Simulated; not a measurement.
# Ga3ReB3: what a guessed cell relaxes into, part 2 of 2

Aim: relax a trial structure of Ga3ReB3 and see where it ends.

DFT PBE, scalar-relativistic, plane waves, PAW. The steps go on from the part before.

## (4) Spin check on a coarse mesh

input.yaml reads:

```yaml
crystal:
  lattice:
    - [4.8962121237, 0.0, 0.0]
    - [0.0, 4.8962121237, 0.0]
    - [0.0, 0.0, 4.8962121237]
  atoms:
    - { symbol: Ga, position: [0.5, 0.0, 0.0] }
    - { symbol: Ga, position: [0.0, 0.5, 0.0] }
    - { symbol: Ga, position: [0.0, 0.0, 0.5] }
    - { symbol: Re, position: [0.0, 0.0, 0.0], spin: 1.0 }
    - { symbol: B, position: [0.0, 0.5, 0.5] }
    - { symbol: B, position: [0.5, 0.0, 0.5] }
    - { symbol: B, position: [0.5, 0.5, 0.0] }
basis:
  ecutwfc: 420
kpoints:
  mp_grid: { grid: [4, 4, 4] }
hamiltonian:
  xc: pbe
scf:
  occupations: { method: gaussian, width: 0.1 }
  lower_state_search: "off"
output:
  forces: true
  stress: true
  eigenvalues: true
  populations: true
magnetization:
  spin_polarized: true
```

Started as:

```
$ dft run input.yaml --threads 1 --pin off --max-ram 2048MiB --backend cpu --events-out ev --progress --plain --runs-dir out
```

Log, cut to the lines that bear on the results:

```text
[...]
SCF converged after 16 iterations
Magnetization: -0.0000 μB (31.5000 up, 31.5000 down)
Absolute magnetization: 0.0000 μB (∫|ρ↑−ρ↓|, with the PAW one-centre terms)
Spin contamination: 0.0000 ħ² per cell (⟨S²⟩ above its minimum at these occupations)
[...]
Free energy (F): -22672.768388 eV
[...]
E sigma→0 (E₀):  -22672.763512 eV
Entropy (-TS):   -0.009750 eV (-1.393 meV/atom)
Fermi energy:    8.593277 eV
[...]
--- Forces (eV/Å), atoms counted from 1 ---
  atom   1  Ga     0.00000000    -0.00000000    -0.00000000
  atom   2  Ga     0.00000000     0.00000000     0.00000000
  atom   3  Ga     0.00000000    -0.00000000     0.00000000
  atom   4  Re    -0.00000000     0.00000000     0.00000000
  atom   5  B      0.00000000     0.00000000     0.00000000
  atom   6  B      0.00000000    -0.00000000     0.00000000
  atom   7  B      0.00000000     0.00000000    -0.00000000
[...]
--- Stress (GPa, compression-positive) ---
        0.159315      -0.000000       0.000000
       -0.000000       0.159315       0.000000
        0.000000       0.000000       0.159315
  P = ⅓ Tr σ = 0.1593 GPa (1.593 kbar)
--- Band table (eV; the first three rows and the last of 20) ---
[...]
--- Löwdin populations: 7 sites ---
  site symbol       q [e]    m [muB]
     0     Ga     12.9170     0.0000
     1     Ga     12.9170     0.0000
     2     Ga     12.9170     0.0000
     3     Re     14.7012    -0.0000
     4      B      3.1215    -0.0000
     5      B      3.1215    -0.0000
     6      B      3.1215    -0.0000
  spilling = 0.002910 (of n_electrons = 63.000000)
```

It took 10 s on 1 thread of Intel Xeon Platinum 8488C (Sapphire Rapids), shared host; peak memory 0.54 GiB.

Site by site:

| atom | Löwdin electrons |
| --- | --- |
| Ga1 | 12.92 |
| Ga2 | 12.92 |
| Ga3 | 12.92 |
| Re4 | 14.70 |
| B5 | 3.12 |
| B6 | 3.12 |
| B7 | 3.12 |

The Löwdin counts miss 0.18 of the 63 electrons, which the atomic orbitals do not span, so they are no charges.

The same cell is solved with trial moments on Re. The largest site moment that stays is 0.00 μB and the cell's total 0.00 μB. The workflow keeps spin only above 0.25 μB on a site, so the next run goes without spin.

## (5) Full relaxation

The end of the coarse run is made exact in the group found at a tolerance of 0.06 Å and reduced to its primitive cell.

input.yaml reads:

```yaml
crystal:
  lattice:
    - [4.8962121237, 0.0, 0.0]
    - [0.0, 4.8962121237, 0.0]
    - [0.0, 0.0, 4.8962121237]
  atoms:
    - { symbol: Ga, position: [0.5, 0.0, 0.0] }
    - { symbol: Ga, position: [0.0, 0.5, 0.0] }
    - { symbol: Ga, position: [0.0, 0.0, 0.5] }
    - { symbol: Re, position: [0.0, 0.0, 0.0] }
    - { symbol: B, position: [0.0, 0.5, 0.5] }
    - { symbol: B, position: [0.5, 0.0, 0.5] }
    - { symbol: B, position: [0.5, 0.5, 0.0] }
basis:
  ecutwfc: 420
kpoints:
  mp_grid: { grid: [8, 8, 8] }
hamiltonian:
  xc: pbe
scf:
  occupations: { method: gaussian, width: 0.1 }
output:
  forces: true
  stress: true
  eigenvalues: true
  write_density: true
  write_potential: true
  elf: true
  volumetric_format: npy
relax:
  adjacent_minimum: "off"
  f_tol: 0.01
  max_steps: 80
  cell: { stress_tol: 0.05 }
```

Started as:

```
$ dft run input.yaml --threads 1 --pin off --max-ram 2048MiB --backend cpu --events-out ev --progress --plain --runs-dir out
```

Log:

```text
Warning: RAYON_NUM_THREADS=1 ignored (pool sized by the plan → 1); use --threads N
[... 10 set-up lines as earlier in the session ...]
Crystal: 7 atoms, lattice volume = 117.376 Å³
Basis set: ecut = 420 eV, 2301 PW (Γ), exchange–correlation on 72×72×72 points (8 copies of the dense FFT grid, shifted against one another)
Bands: 39, of which v1, the nominal top of the filled ones, is band 32 counted from 1 (31 counted from 0)
[... 1 set-up line as earlier in the session ...]
Space group: Pm-3m (ITA 221), of the structure as read, at distance tolerance 4.9e-5 Å
k-points: 35 of 512
[... 10 set-up lines as earlier in the session ...]
SCF iter   1: F=—  HF=-22672.860715 eV  |F-HF|=—  |Δ(HF+E_count)|=         —  Δρ=2.84e-3  dr2=7.36e-3  ethr=1.77e-3  ⟨swp⟩=6.1  Hψ=4817  notcnv=0
preconditioner: auto → LDOS  [metal: Δε(μ)=0.080 eV  Ē_g=11.276 eV  σ=0.100 eV  W_gap=0.41  n_scr=26 (ndim 8)  ℏωp=25.4 eV  f_vac=0.010  D(μ)=2.84/eV (n_scr^D=18)  β→1.0]
SCF iter   2: F=—  HF=-22672.861527 eV  |F-HF|=—  |Δ(HF+E_count)|=   8.12e-4  Δρ=8.39e-4  dr2=7.47e-4  ethr=1.17e-5  ⟨swp⟩=2.0  Hψ=2601  notcnv=0
SCF iter   3: F=—  HF=-22672.861746 eV  |F-HF|=—  |Δ(HF+E_count)|=   2.19e-4  Δρ=6.66e-4  dr2=3.93e-4  ethr=1.19e-6  ⟨swp⟩=2.0  Hψ=2277  notcnv=0
SCF iter   4: F=—  HF=-22672.861465 eV  |F-HF|=—  |Δ(HF+E_count)|=   2.82e-4  Δρ=1.76e-4  dr2=6.79e-5  ethr=6.24e-7  ⟨swp⟩=2.1  Hψ=2043  notcnv=0
SCF iter   5: F=—  HF=-22672.861462 eV  |F-HF|=—  |Δ(HF+E_count)|=   2.17e-6  Δρ=6.71e-5  dr2=8.05e-6  ethr=1.08e-7  ⟨swp⟩=2.9  Hψ=2344  notcnv=0
SCF iter   6: F=—  HF=-22672.861461 eV  |F-HF|=—  |Δ(HF+E_count)|=   9.67e-7  Δρ=1.12e-5  dr2=2.50e-7  ethr=1.28e-8  ⟨swp⟩=2.0  Hψ=2260  notcnv=0
SCF iter   7: F=-22672.861462 eV  HF=-22672.861462 eV  |F-HF|=4.55e-9  |Δ(HF+E_count)|=   8.97e-8  Δρ=1.89e-6  dr2=8.41e-9  ethr=1.59e-10  ⟨swp⟩=11.1  Hψ=8749  notcnv=0
SCF 1 converged in 7 iterations: F = -22672.861462 eV  dr2 = 8.41e-9
relax step   1: F+E_penalty+E_count = -22672.86146156 eV  Δ(F+E_penalty+E_count) = +0.000e0 eV  max|allowed force component| = 1.265e-29 eV/Å  Δτ_max = 0.0000 Å  P = +0.092 GPa  Ω = 117.376 Å³  (7 SCF iters, dr2 threshold 1.00e-7 eV, accepted)
Crystal: 7 atoms, lattice volume = 117.509 Å³
[... 2 set-up lines as earlier in the session ...]
iter 1 solved again at ethr=6.35e-8 eV; its pass at ethr=3.10e-3 eV (dr2=4.00e-5 eV) is discarded
SCF iter   1: F=—  HF=-22672.861439 eV  |F-HF|=—  |Δ(HF+E_count)|=         —  Δρ=1.02e-4  dr2=3.56e-5  ethr=6.35e-8  ⟨swp⟩=2.0  Hψ=5916  notcnv=0
preconditioner: auto → LDOS  [metal: Δε(μ)=0.067 eV  Ē_g=11.265 eV  σ=0.100 eV  W_gap=0.35  n_scr=26 (ndim 8)  ℏωp=25.4 eV  f_vac=0.010  D(μ)=2.97/eV (n_scr^D=18)  β→1.0]
SCF iter   2: F=—  HF=-22672.861438 eV  |F-HF|=—  |Δ(HF+E_count)|=   9.56e-7  Δρ=7.53e-5  dr2=1.71e-5  ethr=5.66e-8  ⟨swp⟩=2.1  Hψ=1756  notcnv=0
SCF iter   3: F=—  HF=-22672.861431 eV  |F-HF|=—  |Δ(HF+E_count)|=   6.70e-6  Δρ=1.15e-5  dr2=3.00e-7  ethr=2.71e-8  ⟨swp⟩=2.4  Hψ=1948  notcnv=0
SCF iter   4: F=—  HF=-22672.861431 eV  |F-HF|=—  |Δ(HF+E_count)|=   4.60e-8  Δρ=5.39e-6  dr2=3.65e-8  ethr=4.76e-10  ⟨swp⟩=2.0  Hψ=2308  notcnv=0
SCF iter   5: F=-22672.861431 eV  HF=-22672.861431 eV  |F-HF|=1.14e-9  |Δ(HF+E_count)|=   1.38e-8  Δρ=1.30e-6  dr2=2.13e-9  ethr=3.38e-11  ⟨swp⟩=7.0  Hψ=7792  notcnv=0
SCF 2 converged in 5 iterations: F = -22672.861431 eV  dr2 = 2.13e-9
relax step   2: F+E_penalty+E_count = -22672.86143107 eV  Δ(F+E_penalty+E_count) = +3.050e-5 eV  max|allowed force component| = 2.589e-30 eV/Å  Δτ_max = 0.0000 Å  P = +0.000 GPa  Ω = 117.509 Å³  energy of the carried Pulay correction = -6.886e-5 eV  (5 SCF iters, dr2 threshold 2.13e-8 eV, accepted)
[... 1 set-up line as earlier in the session ...]
iter 1 solved again at ethr=1.30e-7 eV; its pass at ethr=3.10e-3 eV (dr2=8.21e-5 eV) is discarded
SCF iter   1: F=—  HF=-22672.861505 eV  |F-HF|=—  |Δ(HF+E_count)|=         —  Δρ=2.78e-6  dr2=6.32e-9  ethr=1.30e-7  ⟨swp⟩=3.2  Hψ=8507  notcnv=0
eigensolver tolerance schedule: the retry pair's looser diagonalisation over-reported the residual by 12994.80 of it (diagonalisation noise at 1.21 of the residual, at the tolerance the schedule requests for it); recorded, not acted on — ethr = c·dr2/N_el stays at c = 1.0e-1
preconditioner: auto → LDOS  [metal: Δε(μ)=0.068 eV  Ē_g=11.264 eV  σ=0.100 eV  W_gap=0.35  n_scr=26 (ndim 8)  ℏωp=25.4 eV  f_vac=0.010  D(μ)=2.97/eV (n_scr^D=18)  β→1.0]
SCF iter   2: F=—  HF=-22672.861500 eV  |F-HF|=—  |Δ(HF+E_count)|=   5.28e-6  Δρ=1.83e-6  dr2=5.70e-9  ethr=1.00e-11  ⟨swp⟩=3.2  Hψ=3388  notcnv=0
SCF iter   3: F=—  HF=-22672.861500 eV  |F-HF|=—  |Δ(HF+E_count)|=  8.66e-10  Δρ=5.76e-7  dr2=4.98e-10  ethr=9.05e-12  ⟨swp⟩=2.0  Hψ=2432  notcnv=0
SCF iter   4: F=—  HF=-22672.861500 eV  |F-HF|=—  |Δ(HF+E_count)|=  2.55e-11  Δρ=3.82e-7  dr2=2.36e-10  ethr=1.00e-12  ⟨swp⟩=2.0  Hψ=2268  notcnv=0
SCF iter   5: F=-22672.861500 eV  HF=-22672.861500 eV  |F-HF|=0.00e0  |Δ(HF+E_count)|=  5.46e-11  Δρ=9.15e-8  dr2=1.43e-11  ethr=1.00e-12  ⟨swp⟩=4.0  Hψ=6691  notcnv=0
SCF 3 converged in 5 iterations: F = -22672.861500 eV  dr2 = 1.43e-11
relax step   3: F+E_penalty+E_count = -22672.86149997 eV  Δ(F+E_penalty+E_count) = -6.891e-5 eV  max|allowed force component| = 2.648e-30 eV/Å  Δτ_max = 0.0000 Å  P = +0.000 GPa  Ω = 117.509 Å³  stress off target by 4.51e-4 GPa  SCF on the basis re-selected at this cell (its energy is not comparable with the rows above)  (5 SCF iters)
basis re-selected at this cell: Δ(F+E_penalty+E_count) = -6.891e-5 eV, ΔP = +0.000 GPa vs the last step (what re-selecting the basis moved, of the pressure what is left beyond the Pulay correction that the steps carried, after the strain that the cell walked since its last selection, with what the two solves' SCF thresholds leave and, on support functions, any second-order correction that the steps lacked; it is no measure of the basis error at this ecutwfc). This SCF's stress stands 4.51e-4 GPa from its target on what of the cell is left free (relax.cell.stress_tol is 5.00e-2 GPa) and its largest allowed force component is 2.65e-30 eV/Å (relax.f_tol is 1.00e-2 eV/Å): within both
SCF converged after 5 iterations
Free energy (F): -22672.861500 eV
Harris-Foulkes:  -22672.861500 eV  (|F-HF|=0.00e0)
Internal energy: -22672.846668 eV  (E = F + TS)
E sigma→0 (E₀):  -22672.854084 eV
Entropy (-TS):   -0.014832 eV (-2.119 meV/atom)
Fermi energy:    8.373237 eV
--- Per-component energies (eV) ---
  E_band       = -404.946783
  E_kinetic    = 993.877850
  E_local      = -8517.257696  (includes V_loc(G=0)·N_el)
  E_nonlocal   = 1369.233230
  E_hartree    = 3850.192642
  E_xc         = -695.134124
  E_vxc        = -575.898325  (∫ρ·V_xc dr)
  E_paw        = -14855.735998  (= ΣΔE_a)
  E_vpaw       = -1375.286928  (= ΣTr[D̂ρ^β])
  E_aug_tail   = -0.000408  (compensation charges beyond the density's cutoff)
  E_ewald      = -4818.022164
  E_smearing   = -0.014832  (= −TS)
  E_closure    = 0.000000  (closes the sum)
  Σ components = -22672.861500   (vs F -22672.861500, Δ=0.00e0)
--- Forces (eV/Å), atoms counted from 1 ---
  atom   1  Ga    -0.00000000     0.00000000    -0.00000000
  atom   2  Ga     0.00000000    -0.00000000     0.00000000
  atom   3  Ga    -0.00000000    -0.00000000    -0.00000000
  atom   4  Re     0.00000000     0.00000000     0.00000000
  atom   5  B      0.00000000     0.00000000     0.00000000
  atom   6  B     -0.00000000     0.00000000    -0.00000000
  atom   7  B      0.00000000    -0.00000000     0.00000000
  max |Σ_I F_I| component: 3.55e-30 eV/Å
--- Stress (GPa, compression-positive) ---
        0.000451      -0.000000      -0.000000
       -0.000000       0.000451      -0.000000
       -0.000000      -0.000000       0.000451
  P = ⅓ Tr σ = 0.0005 GPa (0.005 kbar)
--- Band table (eV; the first three rows and the last of 35) ---
  k-point 0: bands = ["-70.7262", "-32.7371", "-32.7371", "-32.7371", "-6.1817", "-6.1426", "-6.1426", "-6.0971", "-6.0971", "-6.0784", "-6.0784", "-6.0784", "-5.9702", "-5.9702", "-5.9702", "-5.9695", "-5.9159", "-5.9159", "-5.9159", "-2.1874", "1.6010", "1.6010", "4.7299", "4.7299", "4.7299", "6.0977", "6.0977", "6.2885", "7.2265", "7.2265", "7.2265", "7.6510", "7.6510", "7.6510", "10.2223", "10.2223", "10.2223", "12.3042", "12.3042"]
  k-point 1: bands = ["-70.7262", "-32.7379", "-32.7371", "-32.7371", "-6.1765", "-6.1422", "-6.1324", "-6.0957", "-6.0926", "-6.0777", "-6.0717", "-6.0717", "-5.9732", "-5.9708", "-5.9705", "-5.9705", "-5.9211", "-5.9211", "-5.9159", "-2.0947", "1.3778", "1.6737", "4.5690", "4.7733", "4.7733", "5.4257", "6.1312", "6.8396", "6.8396", "6.8441", "7.6560", "7.9411", "8.0881", "8.0881", "9.7536", "10.1495", "10.1495", "11.5209", "12.3282"]
  k-point 2: bands = ["-70.7262", "-32.7398", "-32.7371", "-32.7371", "-6.1707", "-6.1414", "-6.1033", "-6.0903", "-6.0801", "-6.0760", "-6.0534", "-6.0534", "-5.9836", "-5.9723", "-5.9715", "-5.9715", "-5.9361", "-5.9361", "-5.9159", "-1.8214", "0.8002", "1.8888", "4.5021", "4.5442", "4.8950", "4.8950", "6.1800", "6.3727", "6.3727", "7.6679", "7.8925", "8.6800", "8.6800", "8.7529", "8.9177", "10.0114", "10.0114", "11.0572", "11.9073"]
  k-point 34: bands = ["-70.7261", "-32.7427", "-32.7427", "-32.7427", "-6.0646", "-6.0646", "-6.0646", "-6.0463", "-6.0463", "-6.0463", "-6.0168", "-6.0018", "-6.0018", "-6.0018", "-5.9606", "-5.9606", "-5.9418", "-5.9418", "-5.9418", "1.5333", "1.5333", "1.5333", "1.8693", "1.8693", "1.8693", "3.6979", "6.0199", "6.0199", "6.3352", "8.0632", "8.0632", "8.0632", "10.2218", "10.2218", "10.2218", "11.2411", "11.2411", "13.6231", "13.6231"]
--- Relaxed structure (2 steps of the walk, 2 accepted, 1 SCFs on fresh bases) ---
  F+E_penalty+E_count = -22672.86149997 eV   max|allowed force component| = 2.648e-30 eV/Å   (the final SCF, on the basis selected at the relaxed cell)
  cell:  # Å, volume = 117.5092 Å³
    - [4.89805771630178, 2.407412430484045e-35, 4.0123540508067405e-36]
    - [2.407412430484045e-35, 4.89805771630178, 0.0]
    - [-8.024708101613481e-36, 0.0, 4.89805771630178]
  atoms:
    - { symbol: Ga, position: [0.5, -5.0839325741841176e-48, -4.6848553934084767e-48] }
    - { symbol: Ga, position: [2.4541993759244063e-47, 0.5, -4.684829968865271e-48] }
    - { symbol: Ga, position: [3.3485732670390073e-47, 4.1125353988050244e-47, 0.5] }
    - { symbol: Re, position: [-1.1259562936534146e-46, -1.4027871554499987e-47, 4.258936335332064e-48] }
    - { symbol: B, position: [4.7909307428402607e-48, 0.5, 0.5] }
    - { symbol: B, position: [0.5, 6.841275371069736e-48, 0.5] }
    - { symbol: B, position: [0.5, 0.5, -1.7035534070950132e-48] }
```

Run time: 25 s. Hardware: 1 thread of Intel Xeon Platinum 8488C (Sapphire Rapids), shared host; peak memory 0.6 GiB.

Step by step:

```csv
step,energy from step 1 (eV/cell),largest force component (eV/Å),pressure (GPa),volume (Å³)
1,0.0000,0.0000,0.09,117.38
2,0.0000,0.0000,0.00,117.51
3,0.0000,0.0000,0.00,117.51
```

Step 1 is the start. Step 3 repeats the geometry before it on a plane-wave basis chosen anew for that cell, so its energy need not be comparable with the rows above.

|  | before | after | change |
| --- | --- | --- | --- |
| a (Å) | 4.896 | 4.898 | 0.0 % |
| b (Å) | 4.896 | 4.898 | 0.0 % |
| c (Å) | 4.896 | 4.898 | 0.0 % |
| volume (Å³/atom) | 16.77 | 16.79 | +0.1 % |
| shortest distance (Å) | 2.448 | 2.449 | 0.0 % |
| space group (0.01 Å) | Pm-3m | Pm-3m | same |

The run keeps the 48 symmetry operations of the start, so it could not have lowered the symmetry.

Density in a lattice plane of the grid's cell (edges 4.90 and 4.90 Å, at 0.000 of the third edge), which holds Ga and Re and B.

Values in e/Å³, 12 rows by 12 columns:
```
 6.28  4.37  1.13  0.43  0.56  2.75  8.68  2.75  0.56  0.43  1.13  4.37
 1.80  1.13  0.44  0.26  0.28  0.46  0.63  0.46  0.28  0.26  0.44  1.13
 0.55  0.43  0.26  0.18  0.19  0.25  0.29  0.25  0.19  0.18  0.26  0.43
 0.84  0.56  0.28  0.19  0.23  0.36  0.43  0.36  0.23  0.19  0.28  0.56
11.15  2.75  0.46  0.25  0.36  0.56  0.58  0.56  0.36  0.25  0.46  2.75
46.91  8.68  0.63  0.29  0.43  0.58  0.35  0.58  0.43  0.29  0.63  8.68
11.15  2.75  0.46  0.25  0.36  0.56  0.58  0.56  0.36  0.25  0.46  2.75
 0.84  0.56  0.28  0.19  0.23  0.36  0.43  0.36  0.23  0.19  0.28  0.56
 0.55  0.43  0.26  0.18  0.19  0.25  0.29  0.25  0.19  0.18  0.26  0.43
 1.80  1.13  0.44  0.26  0.28  0.46  0.63  0.46  0.28  0.26  0.44  1.13
 6.28  4.37  1.13  0.43  0.56  2.75  8.68  2.75  0.56  0.43  1.13  4.37
 6.52  6.28  1.80  0.55  0.84 11.15 46.91 11.15  0.84  0.55  1.80  6.28
```
Columns run along the first of these edges and rows up along the second, over one cell in 12 and 12 even steps from the bottom left corner. Atoms in the plane (fractional): Ga at (0.50, 1.00), Ga at (0.00, 0.50), Re at (1.00, 0.00), B at (0.50, 0.50).

ELF in the same plane.

Ten even steps from ' ' (0.02) to '@' (0.85):
```
++##%%##++--====--::          ::--====--++##%%##
%%%%##**----====--::::..  ..::::--====----**##%%
****++------====----::::::::::----====------++**
--------------====----::::::----====------------
==========------======++++++======------========
============--==++**##%%%%%%##**++==--==========
::----------==++##%%@@@@@@@@@@%%##++==----------
....::::----==**%%@@@@%%%%%%@@@@%%**==----::::..
      ::::--++##@@@@##--::--##@@@@##++--::::    
--    ..::--++%%@@@@**..  ..**@@@@%%++--::..    
      ::::--++##@@@@##--::--##@@@@##++--::::    
....::::----==**%%@@@@%%%%%%@@@@%%**==----::::..
::----------==++##%%@@@@@@@@@@%%##++==----------
============--==++**##%%%%%%##**++==--==========
==========------======++++++======------========
--------------====----::::::----====------------
****++------====----::::::::::----====------++**
%%%%##**----====--::::..  ..::::--====----**##%%
++##%%##++--====--::          ::--====--++##%%##
--++%%##++--====--::  ..--..  ::--====--++##%%++
```
Columns run along the first of these edges and rows up along the second, over one cell in 24 and 20 even steps from the bottom left corner. Atoms in the plane (fractional): Ga at (0.50, 1.00), Ga at (0.00, 0.50), Re at (1.00, 0.00), B at (0.50, 0.50).

Both are smooth fields of the valence electrons: close to the nuclei they are not physical.

Maxima of ELF outside the ion cores: 0.85 in the shell around B, 0.7 Å from B.

## (6) Changed: n_extra_bands 4

input.yaml reads:

```yaml
crystal:
  lattice:
    - [4.8980577163, 0.0, 0.0]
    - [0.0, 4.8980577163, 0.0]
    - [0.0, 0.0, 4.8980577163]
  atoms:
    - { symbol: Ga, position: [0.5, 0.0, 0.0] }
    - { symbol: Ga, position: [0.0, 0.5, 0.0] }
    - { symbol: Ga, position: [0.0, 0.0, 0.5] }
    - { symbol: Re, position: [0.0, 0.0, 0.0] }
    - { symbol: B, position: [0.0, 0.5, 0.5] }
    - { symbol: B, position: [0.5, 0.0, 0.5] }
    - { symbol: B, position: [0.5, 0.5, 0.0] }
basis:
  ecutwfc: 420
kpoints:
  mp_grid: { grid: [8, 8, 8] }
hamiltonian:
  xc: pbe
scf:
  occupations: { method: gaussian, width: 0.1 }
  n_extra_bands: 4
output:
  forces: true
  eigenvalues: true
  stress: true
```

Started as:

```
$ dft run input.yaml --threads 1 --pin off --max-ram 2048MiB --backend cpu --events-out ev --progress --plain --runs-dir out
```

Log, cut to the lines that bear on the results:

```text
Warning: RAYON_NUM_THREADS=1 ignored (pool sized by the plan → 1); use --threads N
scf.n_extra_bands = 4 over 32 filled bands (N_el = 63.0): the run solves 36 bands
[...]
[... 5 set-up lines as earlier in the session ...]
[...]
Crystal: 7 atoms, lattice volume = 117.509 Å³
Basis set: ecut = 420 eV, 2301 PW (Γ), exchange–correlation on 72×72×72 points (8 copies of the dense FFT grid, shifted against one another)
Bands: 36, of which v1, the nominal top of the filled ones, is band 32 counted from 1 (31 counted from 0)
[... 2 set-up lines as earlier in the session ...]
[...]
SCF iter   7: F=-22672.861500 eV  HF=-22672.861500 eV  |F-HF|=4.05e-9  |Δ(HF+E_count)|=   6.37e-8  Δρ=2.22e-6  dr2=8.22e-9  ethr=1.59e-10  ⟨swp⟩=4.5  Hψ=4631  notcnv=0
[...]
SCF converged after 7 iterations
Free energy (F): -22672.861500 eV
[...]
E sigma→0 (E₀):  -22672.854084 eV
Entropy (-TS):   -0.014831 eV (-2.119 meV/atom)
Fermi energy:    8.373229 eV
[...]
--- Forces (eV/Å), atoms counted from 1 ---
  atom   1  Ga     0.00000000    -0.00000000    -0.00000000
  atom   2  Ga     0.00000000    -0.00000000     0.00000000
  atom   3  Ga     0.00000000     0.00000000     0.00000000
  atom   4  Re    -0.00000000    -0.00000000     0.00000000
  atom   5  B      0.00000000     0.00000000     0.00000000
  atom   6  B      0.00000000     0.00000000     0.00000000
  atom   7  B      0.00000000     0.00000000     0.00000000
[...]
--- Stress (GPa, compression-positive) ---
        0.000449      -0.000000       0.000000
       -0.000000       0.000449       0.000000
        0.000000       0.000000       0.000449
  P = ⅓ Tr σ = 0.0004 GPa (0.004 kbar)
--- Band table (eV; the first three rows and the last of 35) ---
[...]
```

It took 8.2 s on 1 thread of Intel Xeon Platinum 8488C (Sapphire Rapids), shared host; peak memory 0.56 GiB.

| run | ending | energy change | pressure (GPa) | gap (eV) | force (eV/Å) | cycles | time |
| --- | --- | --- | --- | --- | --- | --- | --- |
| step 5 | converged | 0 | 0.0 | 0.00 | 0.00 | - | 25 s |
| variant | converged | 0.0 meV/atom | 0.0 | 0.00 | 0.00 | 7 | 8.2 s |

The changed band count doesn't alter the result here (within 0.5 meV/atom).

## (7) Outcome

What follows sums up all 2 parts. Changes of volume or cell count from the first structure of part 1.

| quantity | value |
| --- | --- |
| symmetry at the end (tolerance 0.05 Å) | space group Pm-3m (No. 221) |
| conventional cell | a = 4.898 Å, b = 4.898 Å, c = 4.898 Å, α = 90.00°, β = 90.00°, γ = 90.00° |
| volume | 16.79 Å³/atom |
| energy over the elements | +1.72 eV/atom |
| gap on the mesh | none (metal) |

The space group Pm-3m (No. 221) is kept, and the volume per atom grows by 19.4 % from the first guess. The formation energy is positive, so the separate elements lie lower. No finished test with a distortion of lower symmetry is shown, so the end may be a saddle point. Spin-orbit coupling is left out for Re. Other magnetic orders were not searched.
